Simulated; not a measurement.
# ThSi2 (I4_1/amd): from the first guess to the electronic structure

Task: find the zero-pressure cell of ThSi2 (I4_1/amd) and describe its electrons.

Computed with an electronic-structure code (DFT PBE, scalar-relativistic, plane waves, PAW, unless a step's input says otherwise).

1 further run of the same task is left out (it didn't finish).

**1. Starting point**

It takes space group I4_1/amd (No. 141, tetragonal). The conventional cell has a = 4.233 Å, b = 4.233 Å, c = 14.719 Å, α = 90.00°, β = 90.00°, γ = 90.00°. Th (site symmetry -4m2) is surrounded by 12 Si at 3.24 Å. Around Si (site symmetry 2mm) lie 3 Si at 2.44 to 2.46 Å and 6 Th at 3.24 Å.

Structure file:

```cif
data_structure
_symmetry_space_group_name_H-M 'I4_1/amd:1'
_symmetry_Int_Tables_number 141
_cell_length_a 4.2332
_cell_length_b 4.2332
_cell_length_c 14.7188
_cell_angle_alpha 90.000
_cell_angle_beta 90.000
_cell_angle_gamma 90.000
_cell_volume 263.76
loop_
_atom_site_label
_atom_site_type_symbol
_atom_site_symmetry_multiplicity
_atom_site_Wyckoff_symbol
_atom_site_fract_x
_atom_site_fract_y
_atom_site_fract_z
_atom_site_occupancy
Th1 Th 4 a 0.00000 0.00000 0.00000 1
Si1 Si 8 e 0.00000 0.00000 0.41650 1
```

**2. The first run (PBE, 6×6×6 mesh)**

File input.yaml:

```yaml
crystal:
  lattice:
    - [-2.1166067098, 2.1166067098, 7.359389205]
    - [2.1166067098, -2.1166067098, 7.359389205]
    - [2.1166067098, 2.1166067098, -7.359389205]
  atoms:
    - { symbol: Th, position: [0.0, 0.0, 0.0] }
    - { symbol: Th, position: [0.75, 0.25, 0.5] }
    - { symbol: Si, position: [0.4165, 0.4165, 0.0] }
    - { symbol: Si, position: [0.1665, 0.6665, 0.5] }
    - { symbol: Si, position: [0.3335, 0.8335, 0.5] }
    - { symbol: Si, position: [0.5835, 0.5835, 0.0] }
basis:
  ecutwfc: 420
  ecutrho_ratio: 4
kpoints:
  mp_grid: { grid: [6, 6, 6] }
hamiltonian:
  xc: pbe
scf:
  occupations: { method: gaussian, width: 0.05 }
output:
  forces: true
  stress: true
  eigenvalues: true
```

On the command line:

```bash
> dft run input.yaml --threads 4 --pin off --max-ram 8192MiB --backend cpu --events-out ev --progress --plain --runs-dir out
```

The log of the run (excerpt; [...] marks lines left out):

```text
Warning: RAYON_NUM_THREADS=4 ignored (pool sized by the plan → 4); use --threads N
[...]
Pseudopotentials: kind: paw
Pseudopotential: Th, paw, valence charge 12, recommended cutoff 420 eV (normal), Th.paw
Pseudopotential: Si, paw, valence charge 4, recommended cutoff 420 eV (normal), Si.paw
Functional definition: PBE
[...]
Crystal: 6 atoms, lattice volume = 131.881 Å³
Basis set: ecut = 420 eV, 2569 PW (Γ), FFT grids on a1+a3, a2+a3, a3, exchange–correlation on 60×60×108 points (8 copies of the dense FFT grid, shifted against one another)
Bands: 26, of which v1, the nominal top of the filled ones, is band 20 counted from 1 (19 counted from 0)
Symmetry: 16 space group operations
Space group: I41/amd (ITA 141), of the structure as read, at distance tolerance 5.1e-5 Å
k-points: 30 of 216
[...]
SCF iter   1: F=—  HF=-29014.037678 eV  |F-HF|=—  |Δ(HF+E_count)|=         —  Δρ=2.18e-3  dr2=9.13e-3  ethr=1.77e-3  ⟨swp⟩=6.6  Hψ=4058  notcnv=0
[...]
SCF iter   7: F=-29014.033343 eV  HF=-29014.033343 eV  |F-HF|=3.99e-9  |Δ(HF+E_count)|=   1.21e-8  Δρ=1.37e-6  dr2=5.59e-9  ethr=2.50e-10  ⟨swp⟩=10.6  Hψ=3439  notcnv=0
[...]
SCF converged after 7 iterations
Free energy (F): -29014.033343 eV
[...]
E sigma→0 (E₀):  -29014.029848 eV
Entropy (-TS):   -0.006990 eV (-1.165 meV/atom)
Fermi energy:    12.179537 eV
[...]
--- Forces (eV/Å), atoms counted from 1 ---
  atom   1  Th     0.00000000    -0.00000000     0.00000000
  atom   2  Th     0.00000000     0.00000000     0.00000000
  atom   3  Si     0.00000000     0.00000000    -0.01684984
  atom   4  Si    -0.00000000    -0.00000000    -0.01684984
  atom   5  Si     0.00000000     0.00000000     0.01684984
  atom   6  Si    -0.00000000    -0.00000000     0.01684984
[...]
--- Stress (GPa, compression-positive) ---
       -6.201840       0.000000       0.000000
        0.000000      -6.201840       0.000000
        0.000000       0.000000      -6.211921
  P = ⅓ Tr σ = -6.2052 GPa (-62.052 kbar)
--- Band table (eV; the first three rows and the last of 30) ---
  k-point 0: bands = ["-27.5410", "-27.5233", "-5.8888", "-5.3830", "-5.3830", "-5.3695", "-5.3695", "-5.3345", "0.7916", "3.3536", "3.8814", "8.7450", "8.7450", "8.9392", "9.2001", "9.7765", "9.7765", "10.8434", "10.8715", "11.1994", "12.1271", "12.7702", "12.7702", "12.9085", "12.9085", [...]
[...]
```

It took 2.2 s on 4 threads of Arm Neoverse V1, shared host; peak memory 0.48 GiB.

Result: volume 21.980 Å³/atom, pressure -6.21 GPa, metallic.

**3. Shape and atoms relaxed at this volume (PBE, 6×6×6 mesh)**

Edit input.yaml of step 2 so:

```diff
@@ -25 +25,5 @@
   eigenvalues: true
+relax:
+  f_tol: 0.04
+  max_steps: 40
+  cell: { stress_tol: 0.4, fix: [volume] }
```

On the command line:

```bash
> dft run input.yaml --threads 4 --pin off --max-ram 8192MiB --backend cpu --events-out ev --progress --plain --runs-dir out
```

The log of the run (excerpt; [...] marks lines left out):

```text
Warning: RAYON_NUM_THREADS=4 ignored (pool sized by the plan → 4); use --threads N
[...]
Pseudopotentials: kind: paw
Pseudopotential: Th, paw, valence charge 12, recommended cutoff 420 eV (normal), Th.paw
Pseudopotential: Si, paw, valence charge 4, recommended cutoff 420 eV (normal), Si.paw
Functional definition: PBE
[...]
Crystal: 6 atoms, lattice volume = 131.881 Å³
Basis set: ecut = 420 eV, 2569 PW (Γ), FFT grids on a1+a3, a2+a3, a3, exchange–correlation on 60×60×108 points (8 copies of the dense FFT grid, shifted against one another)
Bands: 26, of which v1, the nominal top of the filled ones, is band 20 counted from 1 (19 counted from 0)
Symmetry: 16 space group operations
Space group: I41/amd (ITA 141), of the structure as read, at distance tolerance 5.1e-5 Å
k-points: 30 of 216
[...]
  atom   6  Si    -0.00000000    -0.00000000     0.01684644
[...]
--- Stress (GPa, compression-positive) ---
       -6.201874       0.000000       0.000000
        0.000000      -6.201874      -0.000000
       -0.000000      -0.000000      -6.211937
  P = ⅓ Tr σ = -6.2052 GPa (-62.052 kbar)
--- Band table (eV; the first three rows and the last of 30) ---
[... band rows left out ...]
[...]
--- Relaxed structure (1 steps of the walk, 1 accepted, 1 SCFs on fresh bases) ---
  F+E_penalty+E_count = -29014.03334332 eV   max|allowed force component| = 1.685e-2 eV/Å   (the final SCF, on the basis selected at the relaxed cell)
  cell:  # Å, volume = 131.8810 Å³
    - [-2.1166067098, 2.1166067098, 7.359389205]
    - [2.1166067098, -2.1166067098, 7.359389205]
    - [2.1166067098, 2.1166067098, -7.359389205]
  atoms:
    - { symbol: Th, position: [0.0, 0.0, 0.0] }
    - { symbol: Th, position: [0.75, 0.25, 0.5] }
    - { symbol: Si, position: [0.4165, 0.4165, 0.0] }
    - { symbol: Si, position: [0.16649999999999998, 0.6665, 0.5] }
    - { symbol: Si, position: [0.3335, 0.8335, 0.5] }
    - { symbol: Si, position: [0.5835, 0.5835, 0.0] }
```

It took 4.6 s on 4 threads of Arm Neoverse V1, shared host; peak memory 0.51 GiB.

Step by step:

```csv
step,energy from step 1 (meV/atom),largest force component (eV/Å),pressure (GPa),volume (Å³/atom)
1,0.0,0.017,-6.21,21.980
2,0.0,0.017,-6.21,21.980
```

Step 1 is the start. Step 2 repeats the geometry before it on a plane-wave basis chosen anew for the final cell, which leaves the energy as it was.

Result: volume 21.980 Å³/atom, pressure -6.21 GPa, metallic.

**4. Volume 21.071 Å³/atom, shape and atoms relaxed (PBE, 6×6×6 mesh)**

Edit input.yaml of step 3 so:

```diff
@@ -2,5 +2,5 @@
   lattice:
-    - [-2.1166067098, 2.1166067098, 7.359389205]
-    - [2.1166067098, -2.1166067098, 7.359389205]
-    - [2.1166067098, 2.1166067098, -7.359389205]
+    - [-2.0870080031, 2.0870080031, 7.2564752336]
+    - [2.0870080031, -2.0870080031, 7.2564752336]
+    - [2.0870080031, 2.0870080031, -7.2564752336]
   atoms:
```

On the command line:

```bash
> dft run input.yaml --threads 4 --pin off --max-ram 8192MiB --backend cpu --events-out ev --progress --plain --runs-dir out
```

The log of the run (excerpt; [...] marks lines left out):

```text
Warning: RAYON_NUM_THREADS=4 ignored (pool sized by the plan → 4); use --threads N
[...]
Pseudopotentials: kind: paw
Pseudopotential: Th, paw, valence charge 12, recommended cutoff 420 eV (normal), Th.paw
Pseudopotential: Si, paw, valence charge 4, recommended cutoff 420 eV (normal), Si.paw
Functional definition: PBE
[...]
Crystal: 6 atoms, lattice volume = 126.425 Å³
Basis set: ecut = 420 eV, 2437 PW (Γ), FFT grids on a1+a3, a2+a3, a3, exchange–correlation on 60×60×108 points (8 copies of the dense FFT grid, shifted against one another)
Bands: 26, of which v1, the nominal top of the filled ones, is band 20 counted from 1 (19 counted from 0)
Symmetry: 16 space group operations
Space group: I41/amd (ITA 141), of the structure as read, at distance tolerance 5.0e-5 Å
k-points: 30 of 216
[...]
       -2.553861       0.000000       0.000000
        0.000000      -2.553861      -0.000000
        0.000000      -0.000000      -2.469611
  P = ⅓ Tr σ = -2.5258 GPa (-25.258 kbar)
--- Band table (eV; the first three rows and the last of 30) ---
[... band rows left out ...]
[...]
--- Relaxed structure (1 steps of the walk, 1 accepted, 1 SCFs on fresh bases) ---
  F+E_penalty+E_count = -29014.18447207 eV   max|allowed force component| = 5.228e-3 eV/Å   (the final SCF, on the basis selected at the relaxed cell)
  cell:  # Å, volume = 126.4253 Å³
    - [-2.0870080031, 2.0870080031, 7.2564752336]
    - [2.0870080031, -2.0870080031, 7.2564752336]
    - [2.0870080031, 2.0870080031, -7.2564752336]
  atoms:
    - { symbol: Th, position: [0.0, 0.0, 0.0] }
    - { symbol: Th, position: [0.7500000000000001, 0.24999999999999994, 0.5000000000000001] }
    - { symbol: Si, position: [0.4165, 0.4165, 0.0] }
    - { symbol: Si, position: [0.1665, 0.6665, 0.49999999999999994] }
    - { symbol: Si, position: [0.3335, 0.8334999999999999, 0.49999999999999994] }
    - { symbol: Si, position: [0.5835, 0.5835, 0.0] }
```

It took 4.6 s on 4 threads of Arm Neoverse V1, shared host; peak memory 0.5 GiB.

How the relaxation went:

```csv
step,energy from step 1 (meV/atom),largest force component (eV/Å),pressure (GPa),volume (Å³/atom)
1,0.0,0.005,-2.53,21.071
2,0.0,0.005,-2.53,21.071
```

Step 1 is the start. Step 2 repeats the geometry before it on a plane-wave basis chosen anew for the final cell, which leaves the energy as it was.

In short: volume 21.071 Å³/atom, pressure -2.53 GPa, no gap.

**5. Stepping to 20.552 Å³/atom, shape and atoms relaxed (PBE, 6×6×6 mesh)**

Edit input.yaml of step 4 so:

```diff
@@ -2,5 +2,5 @@
   lattice:
-    - [-2.0870080031, 2.0870080031, 7.2564752336]
-    - [2.0870080031, -2.0870080031, 7.2564752336]
-    - [2.0870080031, 2.0870080031, -7.2564752336]
+    - [-2.0697188268, 2.0697188268, 7.196361195]
+    - [2.0697188268, -2.0697188268, 7.196361195]
+    - [2.0697188268, 2.0697188268, -7.196361195]
   atoms:
@@ -26,4 +26,4 @@
 relax:
-  f_tol: 0.04
+  f_tol: 0.01
   max_steps: 40
-  cell: { stress_tol: 0.4, fix: [volume] }
+  cell: { stress_tol: 0.1, fix: [volume] }
```

On the command line:

```bash
> dft run input.yaml --threads 4 --pin off --max-ram 8192MiB --backend cpu --events-out ev --progress --plain --runs-dir out
```

The log of the run (excerpt; [...] marks lines left out):

```text
Warning: RAYON_NUM_THREADS=4 ignored (pool sized by the plan → 4); use --threads N
[...]
Pseudopotentials: kind: paw
Pseudopotential: Th, paw, valence charge 12, recommended cutoff 420 eV (normal), Th.paw
Pseudopotential: Si, paw, valence charge 4, recommended cutoff 420 eV (normal), Si.paw
Functional definition: PBE
[...]
Crystal: 6 atoms, lattice volume = 123.309 Å³
Basis set: ecut = 420 eV, 2397 PW (Γ), FFT grids on a1+a3, a2+a3, a3, exchange–correlation on 60×60×108 points (8 copies of the dense FFT grid, shifted against one another)
Bands: 26, of which v1, the nominal top of the filled ones, is band 20 counted from 1 (19 counted from 0)
Symmetry: 16 space group operations
Space group: I41/amd (ITA 141), of the structure as read, at distance tolerance 5.0e-5 Å
k-points: 30 of 216
[...]
  P = ⅓ Tr σ = -0.0114 GPa (-0.114 kbar)
--- Band table (eV; the first three rows and the last of 30) ---
[... band rows left out ...]
[...]
--- Relaxed structure (2 steps of the walk, 2 accepted, 1 SCFs on fresh bases) ---
  F+E_penalty+E_count = -29014.20979125 eV   max|allowed force component| = 8.637e-3 eV/Å   (the final SCF, on the basis selected at the relaxed cell)
  cell:  # Å, volume = 123.3092 Å³
    - [-2.068755800488594, 2.068755800488594, 7.203062709246577]
    - [2.068755800488594, -2.068755800488594, 7.203062709246577]
    - [2.068755800488594, 2.068755800488594, -7.203062709246577]
  atoms:
    - { symbol: Th, position: [7.53298884746643e-21, 7.53298884746643e-21, -5.149402570750877e-37] }
    - { symbol: Th, position: [0.75, 0.24999999999999997, 0.5] }
    - { symbol: Si, position: [0.4165903322849511, 0.4165903322849511, -1.992038227746355e-35] }
    - { symbol: Si, position: [0.16659033228495115, 0.6665903322849511, 0.5] }
    - { symbol: Si, position: [0.33340966771504865, 0.8334096677150487, 0.5] }
    - { symbol: Si, position: [0.5834096677150487, 0.5834096677150487, -1.842056982812743e-35] }
```

It took 6.2 s on 4 threads of Arm Neoverse V1, shared host; peak memory 0.5 GiB.

The steps of the relaxation:

```csv
step,energy from step 1 (meV/atom),largest force component (eV/Å),pressure (GPa),volume (Å³/atom)
1,0.0,0.022,-0.01,20.552
2,0.0,0.009,-0.01,20.552
3,0.0,0.009,-0.01,20.552
```

Step 1 is the start. Step 3 repeats the geometry before it on a plane-wave basis chosen anew for the final cell, which leaves the energy as it was.

Result: volume 20.552 Å³/atom, pressure -0.01 GPa, a metal on this mesh.

**6. The same volume on a finer mesh, shape and atoms relaxed**

File input.yaml:

```yaml
crystal:
  lattice:
    - [-2.0687558005, 2.0687558005, 7.2030627092]
    - [2.0687558005, -2.0687558005, 7.2030627092]
    - [2.0687558005, 2.0687558005, -7.2030627092]
  atoms:
    - { symbol: Th, position: [0.0, 0.0, 0.0] }
    - { symbol: Th, position: [0.75, 0.25, 0.5] }
    - { symbol: Si, position: [0.4165903323, 0.4165903323, 0.0] }
    - { symbol: Si, position: [0.1665903323, 0.6665903323, 0.5] }
    - { symbol: Si, position: [0.3334096677, 0.8334096677, 0.5] }
    - { symbol: Si, position: [0.5834096677, 0.5834096677, 0.0] }
basis:
  ecutwfc: 420
  ecutrho_ratio: 4
kpoints:
  mp_grid: { grid: [10, 10, 10] }
hamiltonian:
  xc: pbe
scf:
  occupations: { method: gaussian, width: 0.05 }
output:
  forces: true
  stress: true
  eigenvalues: true
relax:
  f_tol: 0.01
  max_steps: 40
  cell: { stress_tol: 0.1, fix: [volume] }
```

On the command line:

```bash
> dft run input.yaml --threads 4 --pin off --max-ram 8192MiB --backend cpu --events-out ev --progress --plain --runs-dir out
```

The log of the run (excerpt; [...] marks lines left out):

```text
Warning: RAYON_NUM_THREADS=4 ignored (pool sized by the plan → 4); use --threads N
[...]
Pseudopotentials: kind: paw
Pseudopotential: Th, paw, valence charge 12, recommended cutoff 420 eV (normal), Th.paw
Pseudopotential: Si, paw, valence charge 4, recommended cutoff 420 eV (normal), Si.paw
Functional definition: PBE
[...]
Crystal: 6 atoms, lattice volume = 123.309 Å³
Basis set: ecut = 420 eV, 2397 PW (Γ), FFT grids on a1+a3, a2+a3, a3, exchange–correlation on 60×60×108 points (8 copies of the dense FFT grid, shifted against one another)
Bands: 26, of which v1, the nominal top of the filled ones, is band 20 counted from 1 (19 counted from 0)
Symmetry: 16 space group operations
Space group: I41/amd (ITA 141), of the structure as read, at distance tolerance 5.0e-5 Å
k-points: 102 of 1000
[...]
  P = ⅓ Tr σ = 0.0974 GPa (0.974 kbar)
--- Band table (eV; the first three rows and the last of 102) ---
[... band rows left out ...]
[...]
--- Relaxed structure (2 steps of the walk, 2 accepted, 1 SCFs on fresh bases) ---
  F+E_penalty+E_count = -29014.23772882 eV   max|allowed force component| = 8.237e-3 eV/Å   (the final SCF, on the basis selected at the relaxed cell)
  cell:  # Å, volume = 123.3092 Å³
    - [-2.0656156038539786, 2.0656156038539786, 7.224979881308178]
    - [2.0656156038539786, -2.0656156038539786, 7.224979881308178]
    - [2.0656156038539786, 2.0656156038539786, -7.224979881308178]
  atoms:
    - { symbol: Th, position: [-5.017320253233968e-21, -5.017320253233955e-21, 6.909472496726911e-36] }
    - { symbol: Th, position: [0.75, 0.24999999999999997, 0.5] }
    - { symbol: Si, position: [0.41675647308677155, 0.41675647308677155, -8.359434697836383e-36] }
    - { symbol: Si, position: [0.16675647308677163, 0.6667564730867716, 0.5] }
    - { symbol: Si, position: [0.33324352691322834, 0.8332435269132283, 0.5] }
    - { symbol: Si, position: [0.5832435269132283, 0.5832435269132283, -6.042226665121544e-35] }
```

Wall time 20 s (4 threads of Arm Neoverse V1, shared host); peak memory 0.65 GiB.

The steps of the relaxation:

```csv
step,energy from step 1 (meV/atom),largest force component (eV/Å),pressure (GPa),volume (Å³/atom)
1,0.0,0.014,0.08,20.552
2,-0.1,0.008,0.10,20.552
3,-0.1,0.008,0.10,20.552
```

Step 1 is the start. Step 3 repeats the geometry before it on a plane-wave basis chosen anew for the final cell, which leaves the energy as it was.

This gives: volume 20.552 Å³/atom, pressure 0.10 GPa, no gap.

**7. Volume 20.634 Å³/atom, shape and atoms relaxed**

File input.yaml:

```yaml
crystal:
  lattice:
    - [-2.0683660939, 2.0683660939, 7.2346003719]
    - [2.0683660939, -2.0683660939, 7.2346003719]
    - [2.0683660939, 2.0683660939, -7.2346003719]
  atoms:
    - { symbol: Th, position: [0.0, 0.0, 0.0] }
    - { symbol: Th, position: [0.75, 0.25, 0.5] }
    - { symbol: Si, position: [0.4167564731, 0.4167564731, 0.0] }
    - { symbol: Si, position: [0.1667564731, 0.6667564731, 0.5] }
    - { symbol: Si, position: [0.3332435269, 0.8332435269, 0.5] }
    - { symbol: Si, position: [0.5832435269, 0.5832435269, 0.0] }
basis:
  ecutwfc: 420
  ecutrho_ratio: 4
kpoints:
  mp_grid: { grid: [10, 10, 10] }
hamiltonian:
  xc: pbe
scf:
  occupations: { method: gaussian, width: 0.05 }
output:
  forces: true
  stress: true
  eigenvalues: true
relax:
  f_tol: 0.01
  max_steps: 40
  cell: { stress_tol: 0.1, fix: [volume] }
```

On the command line:

```bash
> dft run input.yaml --threads 4 --pin off --max-ram 8192MiB --backend cpu --events-out ev --progress --plain --runs-dir out
```

The log of the run (excerpt; [...] marks lines left out):

```text
Warning: RAYON_NUM_THREADS=4 ignored (pool sized by the plan → 4); use --threads N
[...]
Pseudopotentials: kind: paw
Pseudopotential: Th, paw, valence charge 12, recommended cutoff 420 eV (normal), Th.paw
Pseudopotential: Si, paw, valence charge 4, recommended cutoff 420 eV (normal), Si.paw
Functional definition: PBE
[...]
Crystal: 6 atoms, lattice volume = 123.802 Å³
Basis set: ecut = 420 eV, 2413 PW (Γ), FFT grids on a1+a3, a2+a3, a3, exchange–correlation on 60×60×108 points (8 copies of the dense FFT grid, shifted against one another)
Bands: 26, of which v1, the nominal top of the filled ones, is band 20 counted from 1 (19 counted from 0)
Symmetry: 16 space group operations
Space group: I41/amd (ITA 141), of the structure as read, at distance tolerance 5.0e-5 Å
k-points: 102 of 1000
[...]
--- Stress (GPa, compression-positive) ---
       -0.360077      -0.000000       0.000000
       -0.000000      -0.360077      -0.000000
        0.000000       0.000000      -0.259998
  P = ⅓ Tr σ = -0.3267 GPa (-3.267 kbar)
--- Band table (eV; the first three rows and the last of 102) ---
[... band rows left out ...]
[...]
--- Relaxed structure (1 steps of the walk, 1 accepted, 1 SCFs on fresh bases) ---
  F+E_penalty+E_count = -29014.23737491 eV   max|allowed force component| = 8.294e-3 eV/Å   (the final SCF, on the basis selected at the relaxed cell)
  cell:  # Å, volume = 123.8025 Å³
    - [-2.0683660939, 2.0683660939, 7.2346003719]
    - [2.0683660939, -2.0683660939, 7.2346003719]
    - [2.0683660939, 2.0683660939, -7.2346003719]
  atoms:
    - { symbol: Th, position: [0.0, 0.0, 0.0] }
    - { symbol: Th, position: [0.75, 0.25, 0.5] }
    - { symbol: Si, position: [0.4167564731, 0.4167564731, 0.0] }
    - { symbol: Si, position: [0.16675647310000002, 0.6667564731, 0.5] }
    - { symbol: Si, position: [0.33324352690000003, 0.8332435269, 0.5] }
    - { symbol: Si, position: [0.5832435269, 0.5832435269, 0.0] }
```

Wall time 14 s (4 threads of Arm Neoverse V1, shared host); peak memory 0.64 GiB.

The steps of the relaxation:

```csv
step,energy from step 1 (meV/atom),largest force component (eV/Å),pressure (GPa),volume (Å³/atom)
1,0.0,0.008,-0.33,20.634
2,0.0,0.008,-0.33,20.634
```

Step 1 is the start. Step 2 repeats the geometry before it on a plane-wave basis chosen anew for the final cell, which leaves the energy as it was.

Result: volume 20.634 Å³/atom, pressure -0.33 GPa, a metal on this mesh.

(Continued in part 2 of 2.)
